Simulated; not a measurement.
**C4H12O2Si: molecular dynamics**

Purpose: to follow the molecule's vibrations and see whether its bonds hold. The start is relaxed first. Runs: 204 steps of 1 fs at constant energy, with velocities drawn for 300 K; 250 steps of 1 fs under a Langevin thermostat at 400 K. SMILES of the start: CO[Si](C)(C)OC.

Program: an electronic-structure code. Level of theory: RKS B3LYP/STO-3G. These are calculated values, not measurements.

## Step 1: The structure to begin with

Bond lengths (14 of 18 bonds, heavy atoms first): Si1–C2 1.870 Å, Si1–O6 1.680 Å, O6–C7 1.420 Å, Si1–O11 1.679 Å, O11–C12 1.420 Å, Si1–C16 1.869 Å, C2–H3 1.110 Å, C2–H4 1.110 Å, C2–H5 1.110 Å, C7–H8 1.110 Å, C7–H9 1.110 Å, C7–H10 1.110 Å, C12–H13 1.110 Å, C12–H14 1.110 Å. Angles (14 of 32 angles, heavy atoms first): C2–Si1–O6 109.4°, C2–Si1–O11 109.5°, C2–Si1–C16 109.5°, O6–Si1–O11 109.5°, O6–Si1–C16 109.5°, O11–Si1–C16 109.5°, Si1–O6–C7 125.0°, Si1–O11–C12 125.0°, Si1–C2–H3 109.5°, Si1–C2–H4 109.5°, Si1–C2–H5 109.5°, O6–C7–H8 109.5°, O6–C7–H9 109.5°, O6–C7–H10 109.5°.

The coordinates stand in the first input below.

## Step 2: Relaxing the start

File input.yaml:

```yaml
crystal:
  periodic: [false, false, false]
  atoms:
    - { symbol: Si, position_ang: [0.0, 0.0, 0.0] }
    - { symbol: C, position_ang: [0.0, 0.0, 1.87] }
    - { symbol: H, position_ang: [-0.9996, -0.3092, 2.2405] }
    - { symbol: H, position_ang: [0.7676, -0.7111, 2.2405] }
    - { symbol: H, position_ang: [0.232, 1.0203, 2.2405] }
    - { symbol: O, position_ang: [1.5842, 0.0, -0.5594] }
    - { symbol: C, position_ang: [2.3503, -1.1632, -0.836] }
    - { symbol: H, position_ang: [1.7187, -1.9052, -1.3675] }
    - { symbol: H, position_ang: [3.2179, -0.8926, -1.4733] }
    - { symbol: H, position_ang: [2.7141, -1.6023, 0.1163] }
    - { symbol: O, position_ang: [-0.7913, 1.3709, -0.5594] }
    - { symbol: C, position_ang: [-2.1512, 1.4177, -0.9653] }
    - { symbol: H, position_ang: [-2.7687, 0.8215, -0.2614] }
    - { symbol: H, position_ang: [-2.5023, 2.4707, -0.9639] }
    - { symbol: H, position_ang: [-2.2473, 0.9975, -1.9882] }
    - { symbol: C, position_ang: [-0.8808, -1.5259, -0.6227] }
    - { symbol: H, position_ang: [-1.3804, -2.0377, 0.2261] }
    - { symbol: H, position_ang: [-1.6409, -1.2332, -1.3768] }
    - { symbol: H, position_ang: [-0.1449, -2.2146, -1.0879] }
basis:
  gaussian: { orbitals: STO-3G }
hamiltonian:
  xc: b3lyp
relax:
  f_tol: 0.02
  max_steps: 40
```

The run is started by

```sh
$ dft run input.yaml --threads 1 --pin off --max-ram 2048MiB --backend cpu --events-out ev --progress --plain --runs-dir out
```

Output, cut to the lines that bear on the results:

```text
Warning: RAYON_NUM_THREADS=1 ignored (pool sized by the plan → 1); use --threads N
[...]
Functional definition: B3LYP
[...]
757 factors; integrals over basis functions are off by at most 1.2e-5 eV
[...]
mean field -16117.31999629 eV, -592.3005851516 hartree, gradient 1.7e-5 eV, S^2 0.000000; 0 other end points of the search recorded, 0 dependent functions left out
[...]
reference -16117.32024427 eV, -592.3005942648 hartree; 33, 33 occupied and 18, 18 virtual orbitals, 757 factors
relax step   1: F+E_penalty+E_count = -16117.31999629 eV  Δ(F+E_penalty+E_count) = +0.000e0 eV  max|allowed force component| = 2.563e0 eV/Å  Δτ_max = 0.0000 Å  (22 SCF iters, accepted)
[...]
relax step   4: F+E_penalty+E_count = -16117.87697846 eV  Δ(F+E_penalty+E_count) = -4.372e-2 eV  max|allowed force component| = 3.564e-1 eV/Å  Δτ_max = 0.1438 Å  (25 SCF iters, accepted)
[...]
relax step   7: F+E_penalty+E_count = -16117.93022487 eV  Δ(F+E_penalty+E_count) = +8.980e-3 eV  max|allowed force component| = 7.242e-1 eV/Å  Δτ_max = 0.1951 Å  (23 SCF iters, rejected (line search))
[...]
relax step  10: F+E_penalty+E_count = -16117.96046901 eV  Δ(F+E_penalty+E_count) = -2.635e-3 eV  max|allowed force component| = 4.631e-1 eV/Å  Δτ_max = 0.1463 Å  (24 SCF iters, accepted)
[...]
relax step  12: F+E_penalty+E_count = -16117.96839332 eV  Δ(F+E_penalty+E_count) = +6.764e-3 eV  max|allowed force component| = 2.349e-1 eV/Å  Δτ_max = 0.1842 Å  (25 SCF iters, rejected (line search))
[...]
relax step  13: F+E_penalty+E_count = -16117.98172930 eV  Δ(F+E_penalty+E_count) = -6.572e-3 eV  max|allowed force component| = 4.784e-2 eV/Å  Δτ_max = 0.0921 Å  (25 SCF iters, accepted)
```

## Step 3: The log goes on: start relaxed

Output, continued, cut to the lines that bear on the results:

```text
[...]
760 factors; integrals over basis functions are off by at most 3.0e-5 eV
mean field -16117.98658739 eV, -592.3250819230 hartree, gradient 1.1e-5 eV, S^2 0.000000; 0 other end points of the search recorded, 0 dependent functions left out
[...]
reference -16117.98683535 eV, -592.3250910353 hartree; 33, 33 occupied and 18, 18 virtual orbitals, 760 factors
relax step  14: F+E_penalty+E_count = -16117.98658739 eV  Δ(F+E_penalty+E_count) = -4.858e-3 eV  max|allowed force component| = 9.388e-2 eV/Å  Δτ_max = 0.0975 Å  (25 SCF iters, accepted)
[...]
relax step  16: F+E_penalty+E_count = -16117.99276809 eV  Δ(F+E_penalty+E_count) = -4.087e-3 eV  max|allowed force component| = 8.626e-2 eV/Å  Δτ_max = 0.0347 Å  (24 SCF iters, accepted)
[...]
Atom 9 at     2.615262    -1.019367     0.477651 Å, force    -0.000401    -0.000028    -0.000567 eV/Å
Atom 10 at    -0.761154     1.329186    -0.953713 Å, force    -0.005508    -0.003155     0.004794 eV/Å
Atom 11 at    -2.165073     1.473973    -0.582901 Å, force    -0.000681    -0.002718     0.002078 eV/Å
Atom 12 at    -2.333195     1.548892     0.516377 Å, force     0.001132    -0.001239    -0.009640 eV/Å
Atom 13 at    -2.529354     2.418348    -1.035681 Å, force    -0.000047    -0.002378     0.001589 eV/Å
Atom 14 at    -2.815750     0.652802    -0.962670 Å, force     0.005437     0.007242     0.003246 eV/Å
Atom 15 at    -0.941128    -1.659690    -0.914266 Å, force     0.000132    -0.002650     0.001018 eV/Å
Atom 16 at    -1.936442    -1.746434    -0.460770 Å, force     0.001473    -0.000071    -0.001929 eV/Å
Atom 17 at    -1.067115    -1.661837    -2.004133 Å, force     0.000615    -0.000083     0.002716 eV/Å
Atom 18 at    -0.378738    -2.561571    -0.641500 Å, force    -0.002220     0.002792    -0.000501 eV/Å
Dipole moment:    -0.170410    -0.320568     0.268995 e Å
```

Run time: 1.8 min. Hardware: 1 thread of Arm Neoverse V2, shared host; peak memory 0.14 GiB.

Relaxation path:

```csv
step,energy from step 1 (eV),largest force component (eV/Å)
1,0.0000,2.5634
2,-0.4312,1.0187
3,-0.5133,0.6023
4,-0.5570,0.3564
5,-0.5967,0.1413
6,-0.6192,0.0533
7x,-0.6102,0.7242
8,-0.6294,0.0463
9,-0.6378,0.1575
10,-0.6405,0.4631
11,-0.6552,0.1405
12x,-0.6484,0.2349
13,-0.6617,0.0478
14,-0.6666,0.0939
15,-0.6687,0.2817
16,-0.6728,0.0863
17,-0.6745,0.0058
18,-0.6753,0.1210
19,-0.6759,0.0274
20,-0.6760,0.0173
21,-0.6761,0.0072
22,-0.6762,0.0096
```

Step 1 is the start. 2 steps were tried and not accepted (7, 12; marked x where the table lists them).

After: Bond lengths (14 of 18 bonds, heavy atoms first): Si1–C2 1.887 Å, Si1–O6 1.717 Å, O6–C7 1.459 Å, Si1–O11 1.717 Å, O11–C12 1.459 Å, Si1–C16 1.887 Å, C2–H3 1.097 Å, C2–H4 1.097 Å, C2–H5 1.097 Å, C7–H8 1.114 Å, C7–H9 1.109 Å, C7–H10 1.114 Å, C12–H13 1.115 Å, C12–H14 1.109 Å. Angles (14 of 32 angles, heavy atoms first): C2–Si1–O6 112.4°, C2–Si1–O11 112.4°, C2–Si1–C16 109.0°, O6–Si1–O11 98.1°, O6–Si1–C16 112.3°, O11–Si1–C16 112.3°, Si1–O6–C7 112.7°, Si1–O11–C12 112.7°, Si1–C2–H3 111.1°, Si1–C2–H4 111.2°, Si1–C2–H5 111.5°, O6–C7–H8 113.7°, O6–C7–H9 107.3°, O6–C7–H10 113.7°.

## Step 4: Run 1

204 steps of 1 fs at constant energy, with velocities drawn for 300 K, from the relaxed start.

File input.yaml:

```yaml
crystal:
  periodic: [false, false, false]
  atoms:
    - { symbol: Si, position_ang: [-0.054922, -0.102718, -0.323111] }
    - { symbol: C, position_ang: [0.002944, -0.106743, 1.562567] }
    - { symbol: H, position_ang: [-1.006059, -0.038846, 1.988586] }
    - { symbol: H, position_ang: [0.456214, -1.030615, 1.943418] }
    - { symbol: H, position_ang: [0.586254, 0.738125, 1.949598] }
    - { symbol: O, position_ang: [1.502456, 0.067883, -1.024459] }
    - { symbol: C, position_ang: [2.420788, -0.991008, -0.61906] }
    - { symbol: H, position_ang: [2.091939, -2.011193, -0.923843] }
    - { symbol: H, position_ang: [3.390476, -0.795587, -1.119989] }
    - { symbol: H, position_ang: [2.615262, -1.019367, 0.477651] }
    - { symbol: O, position_ang: [-0.761154, 1.329186, -0.953713] }
    - { symbol: C, position_ang: [-2.165073, 1.473973, -0.582901] }
    - { symbol: H, position_ang: [-2.333195, 1.548892, 0.516377] }
    - { symbol: H, position_ang: [-2.529354, 2.418348, -1.035681] }
    - { symbol: H, position_ang: [-2.81575, 0.652802, -0.96267] }
    - { symbol: C, position_ang: [-0.941128, -1.65969, -0.914266] }
    - { symbol: H, position_ang: [-1.936442, -1.746434, -0.46077] }
    - { symbol: H, position_ang: [-1.067115, -1.661837, -2.004133] }
    - { symbol: H, position_ang: [-0.378738, -2.561571, -0.6415] }
basis:
  gaussian: { orbitals: STO-3G }
hamiltonian:
  xc: b3lyp
md:
  timestep: 1.0
  n_steps: 204
  ensemble: nve
  temperature: 300.0
  initial_velocities: maxwell_boltzmann
  seed: 956323
```

The run is started by

```sh
$ dft run input.yaml --threads 1 --pin off --max-ram 2048MiB --backend cpu --events-out ev --progress --plain --runs-dir out
```

Output, cut to the lines that bear on the results:

```text
Warning: RAYON_NUM_THREADS=1 ignored (pool sized by the plan → 1); use --threads N
[...]
[... 1 set-up line as earlier in the session ...]
[...]
761 factors; integrals over basis functions are off by at most 1.3e-5 eV
[...]
mean field -16117.99617763 eV, -592.3254343576 hartree, gradient 1.0e-5 eV, S^2 0.000000; 0 other end points of the search recorded, 0 dependent functions left out
[...]
reference -16117.99642465 eV, -592.3254434355 hartree; 33, 33 occupied and 18, 18 virtual orbitals, 761 factors
md step     0: t =     0.00 fs  T =   300.0 K  F+E_penalty+E_count = -16117.99617763 eV  E_kin = 0.659226 eV  conserved = -16117.33695163 eV  (22 SCF iters)
[...]
md step    25: t =    25.00 fs  T =    97.6 K  F+E_penalty+E_count = -16117.53357771 eV  E_kin = 0.214442 eV  conserved = -16117.31913606 eV  (26 SCF iters)
[...]
md step    50: t =    50.00 fs  T =   145.2 K  F+E_penalty+E_count = -16117.63879750 eV  E_kin = 0.319124 eV  conserved = -16117.31967318 eV  (24 SCF iters)
[...]
md step    75: t =    75.00 fs  T =   115.8 K  F+E_penalty+E_count = -16117.58065361 eV  E_kin = 0.254504 eV  conserved = -16117.32614978 eV  (27 SCF iters)
[...]
md step   100: t =   100.00 fs  T =   178.1 K  F+E_penalty+E_count = -16117.71882291 eV  E_kin = 0.391311 eV  conserved = -16117.32751240 eV  (28 SCF iters)
md step   101: t =   101.00 fs  T =   170.7 K  F+E_penalty+E_count = -16117.69630123 eV  E_kin = 0.375109 eV  conserved = -16117.32119227 eV  (27 SCF iters)
```

## Step 5: The log goes on: dynamics from the start

Output, continued, cut to the lines that bear on the results:

```text
md step   102: t =   102.00 fs  T =   180.5 K  F+E_penalty+E_count = -16117.71771299 eV  E_kin = 0.396549 eV  conserved = -16117.32116401 eV  (27 SCF iters)
[...]
md step   127: t =   127.00 fs  T =   154.9 K  F+E_penalty+E_count = -16117.66681867 eV  E_kin = 0.340353 eV  conserved = -16117.32646522 eV  (27 SCF iters)
[...]
md step   152: t =   152.00 fs  T =   132.0 K  F+E_penalty+E_count = -16117.61188539 eV  E_kin = 0.289975 eV  conserved = -16117.32191034 eV  (28 SCF iters)
[...]
md step   177: t =   177.00 fs  T =   108.8 K  F+E_penalty+E_count = -16117.55374534 eV  E_kin = 0.239149 eV  conserved = -16117.31459652 eV  (25 SCF iters)
[...]
md step   202: t =   202.00 fs  T =   147.7 K  F+E_penalty+E_count = -16117.64867274 eV  E_kin = 0.324635 eV  conserved = -16117.32403771 eV  (27 SCF iters)
[...]
Atom 9 at     2.487635    -1.255652     0.411824 Å, force     0.423242     0.646973     1.470413 eV/Å
Atom 10 at    -0.788236     1.276995    -0.999257 Å, force     0.380574     0.220898    -0.382911 eV/Å
Atom 11 at    -2.120107     1.507195    -0.499352 Å, force    -0.171865     0.586760    -0.196361 eV/Å
Atom 12 at    -2.163803     1.764321     0.562986 Å, force     0.077868     0.053739     0.846547 eV/Å
Atom 13 at    -2.558316     2.369259    -1.024061 Å, force     0.105247     0.362105    -0.327101 eV/Å
Atom 14 at    -2.827980     0.694365    -0.662371 Å, force    -0.468007    -0.907093    -0.104993 eV/Å
Atom 15 at    -0.910187    -1.674043    -0.935153 Å, force    -0.276674     0.689418    -1.381726 eV/Å
Atom 16 at    -2.011162    -1.517563    -1.031816 Å, force     0.737514    -0.189566     0.106492 eV/Å
Atom 17 at    -0.515127    -1.959680    -1.943948 Å, force    -0.387389     0.137729     0.799136 eV/Å
Atom 18 at    -0.728442    -2.483482    -0.252374 Å, force     0.021697    -0.844349     0.512904 eV/Å
Dipole moment:    -0.153784    -0.317172     0.299175 e Å
```

Run time: 17 min. Hardware: 1 thread of Arm Neoverse V2, shared host; peak memory 0.14 GiB.

## Step 6: Frames and traces

One step in 8; energies are changes from step 0:

```csv
time (fs),T (K),potential energy change (meV/atom),total energy change (meV/atom)
0.0,300,0.0,0.00
8.0,148,18.4,0.87
16.0,95,24.8,1.13
24.0,149,18.0,0.45
32.0,159,16.8,0.56
40.0,178,14.9,0.85
48.0,129,20.3,0.55
56.0,98,24.0,0.69
64.0,116,22.3,0.99
72.0,166,16.1,0.59
80.0,198,12.1,0.37
88.0,112,22.7,0.91
96.0,117,22.1,0.94
104.0,200,11.9,0.40
112.0,180,14.5,0.65
120.0,136,19.9,0.95
128.0,156,17.1,0.46
136.0,143,18.8,0.69
144.0,154,17.6,0.74
152.0,132,20.2,0.79
160.0,163,16.0,0.23
168.0,122,21.5,0.97
176.0,143,18.9,0.81
184.0,203,11.3,0.08
192.0,107,23.4,1.05
200.0,155,17.5,0.71
204.0,172,15.3,0.57
```

time (fs), T (K) and a bar:
```
      0.0        300 ##############################
      9.0        218 ####################
     18.0        179 ###############
     27.0        105 ######
     35.0         56 
     44.0        118 ########
     53.0        151 ############
     62.0        195 #################
     71.0        195 #################
     80.0        198 ##################
     89.0        147 ###########
     98.0        138 ##########
    106.0        136 ##########
    115.0        136 ##########
    124.0        178 ###############
    133.0        179 ###############
    142.0        158 #############
    151.0        141 ##########
    160.0        163 #############
    169.0        162 #############
    177.0        109 #######
    186.0        149 ###########
    195.0        175 ###############
    204.0        172 ##############
```

Maxima of the velocity power spectrum (cm⁻¹, relative height; resolution about 330 cm⁻¹): 780 (34), 1230 (17), 1640 (100), 3520 (66).

## Step 7: Frames from the trajectory

Extended XYZ, with forces in eV/Å:

```xyz
19
time_fs=41.0 T=190 dE=0.2561
Si   -0.083   -0.162   -0.302    0.286    0.219   -0.048
C    -0.063   -0.110    1.597   -0.882    1.394   -0.664
H    -1.091    0.029    2.001    0.597   -0.232   -0.181
H     0.368   -0.985    2.012    0.401   -1.555    0.662
H     0.550    0.721    1.967   -0.071    0.196   -0.137
O     1.483    0.101   -0.990   -0.019   -0.272    0.205
C     2.511   -0.914   -0.728   -1.819   -0.997    0.912
H     2.415   -1.800   -1.402    0.013    0.099   -0.016
H     3.474   -0.462   -0.917    1.091    0.514   -0.130
H     2.501   -1.332    0.330    0.158    0.473   -0.713
O    -0.721    1.296   -0.941   -0.034   -0.080   -0.196
C    -2.111    1.570   -0.610   -0.097    0.124   -0.276
H    -2.217    2.102    0.362   -0.047   -0.036    0.065
H    -2.526    2.240   -1.403    0.150   -0.111    0.247
H    -2.766    0.674   -0.583   -0.092   -0.087    0.062
C    -0.994   -1.729   -0.894    2.022   -0.617    1.220
H    -1.992   -1.788   -0.522   -1.206    0.042    0.644
H    -1.056   -1.820   -1.956    0.107    0.072   -1.311
H    -0.445   -2.638   -0.517   -0.555    0.852   -0.346
19
time_fs=82.0 T=184 dE=0.2705
Si   -0.072   -0.108   -0.280    0.688   -0.450   -0.321
C    -0.091   -0.167    1.624    1.982   -1.055   -0.852
H    -1.082   -0.108    2.000   -1.387   -0.189    0.620
H     0.414   -1.109    1.967   -0.858    0.568   -0.325
H     0.491    0.613    2.091    0.292    0.867    0.112
O     1.509    0.138   -0.971   -0.755   -0.177    0.356
C     2.444   -0.954   -0.745    0.389    0.170    0.346
H     2.317   -1.825   -1.414   -0.202   -0.114   -0.440
H     3.460   -0.525   -0.950   -0.298   -0.389    0.286
H     2.416   -1.387    0.286    0.265    0.312   -0.031
O    -0.773    1.218   -1.075   -0.275    0.466    0.093
C    -2.091    1.582   -0.571   -0.039    0.291   -0.260
H    -2.048    2.062    0.434   -0.112   -0.099    0.025
H    -2.517    2.330   -1.276    0.091   -0.036    0.127
H    -2.817    0.741   -0.537   -0.009   -0.093    0.145
C    -0.917   -1.694   -0.862   -1.392    1.580   -1.337
H    -1.980   -1.741   -0.564    0.352    0.141    0.121
H    -0.919   -1.821   -1.962    0.203    0.229    0.361
H    -0.439   -2.528   -0.455    1.065   -2.022    0.974
19
time_fs=122.0 T=196 dE=0.2353
Si   -0.074   -0.093   -0.363    0.793   -0.402    0.646
C    -0.089   -0.064    1.515    1.299   -0.059   -0.082
H    -1.078   -0.086    1.935   -0.782   -0.341    0.444
H     0.536   -0.881    1.916   -0.604   -0.142   -0.111
H     0.405    0.826    1.901   -0.006    0.583   -0.046
O     1.564    0.154   -0.877   -0.016   -0.402   -0.044
C     2.366   -1.066   -0.689    0.507    0.567   -0.457
H     1.907   -1.962   -1.085   -0.666   -0.909   -0.833
H     3.338   -0.958   -1.244   -0.488    0.226    0.506
H     2.577   -1.355    0.354    0.293    0.504    0.582
O    -0.841    1.241   -1.045    0.332    0.563   -0.705
C    -2.114    1.564   -0.464   -0.654    0.415    0.032
H    -2.086    1.769    0.621    0.067   -0.081    0.392
H    -2.497    2.491   -0.929    0.174    0.201   -0.209
H    -2.905    0.813   -0.643   -0.144   -0.452    0.043
C    -0.797   -1.732   -0.903   -0.882    0.794   -0.704
H    -1.864   -1.801   -0.648    0.122    0.024    0.129
H    -0.730   -1.907   -1.979    0.143    0.038   -0.205
H    -0.282   -2.522   -0.407    0.512   -1.125    0.622
19
time_fs=163.0 T=132 dE=0.3864
Si   -0.073   -0.088   -0.344    1.175   -0.544    0.491
C    -0.142    0.054    1.546   -1.691    1.251   -0.504
H    -1.152   -0.200    1.962    0.995   -0.052   -0.294
H     0.614   -0.518    2.007    1.090   -1.471    0.882
H     0.079    1.087    1.860   -0.204   -0.025   -0.244
O     1.546    0.068   -0.975   -0.563   -0.305    0.173
C     2.365   -1.110   -0.673    0.927    0.731   -0.745
H     2.013   -2.108   -0.935   -0.863   -0.514   -0.933
H     3.339   -0.971   -1.226   -0.565   -0.056    0.553
H     2.569   -1.240    0.385    0.562    0.418    1.219
O    -0.818    1.267   -1.009   -0.532    0.771   -0.353
C    -2.121    1.508   -0.396    0.079    0.408   -0.289
H    -2.124    1.577    0.703    0.165   -0.148    0.425
H    -2.499    2.475   -0.745    0.058    0.531   -0.318
H    -2.894    0.785   -0.689   -0.292   -0.656   -0.100
C    -0.749   -1.708   -0.993    1.423   -0.933    1.780
H    -1.814   -1.756   -0.963   -1.338   -0.170    0.205
H    -0.449   -1.829   -2.013    0.352   -0.249   -1.089
H    -0.313   -2.568   -0.389   -0.779    1.015   -0.859
19
time_fs=204.0 T=172 dE=0.2915
Si   -0.055   -0.107   -0.328    0.516    0.055    0.385
C    -0.089   -0.054    1.595    1.775   -0.252   -0.614
H    -0.928   -0.607    1.996   -0.401   -0.451    0.240
H     0.872   -0.479    2.002   -1.056    0.191   -0.305
H    -0.144    0.963    1.980   -0.096    0.402   -0.034
O     1.532    0.076   -1.040   -0.321   -0.049    0.675
C     2.439   -1.007   -0.640   -1.837   -1.073   -0.821
H     2.116   -1.992   -1.037   -0.079   -0.084   -0.668
H     3.423   -0.832   -1.047    1.057    0.504   -0.201
H     2.488   -1.256    0.412    0.423    0.647    1.470
O    -0.788    1.277   -0.999    0.381    0.221   -0.383
C    -2.120    1.507   -0.499   -0.172    0.587   -0.196
H    -2.164    1.764    0.563    0.078    0.054    0.847
H    -2.558    2.369   -1.024    0.105    0.362   -0.327
H    -2.828    0.694   -0.662   -0.468   -0.907   -0.105
C    -0.910   -1.674   -0.935   -0.277    0.689   -1.382
H    -2.011   -1.518   -1.032    0.738   -0.190    0.106
H    -0.515   -1.960   -1.944   -0.387    0.138    0.799
H    -0.728   -2.483   -0.252    0.022   -0.844    0.513
```

Reading of run 1. The temperature starts at 300 K and averages 153 K in the second half, where it ranges from 86 to 210 K; a mean near half the start is what vibrations about a minimum give, since they share energy equally between motion and strain. The total energy strays from its start by at most 1.31 meV/atom, 7.5 % of the mean kinetic energy, which is poor: the step of 1 fs is too long for the fastest motion. The bonds all hold.

(Continued in part 2 of 2.)
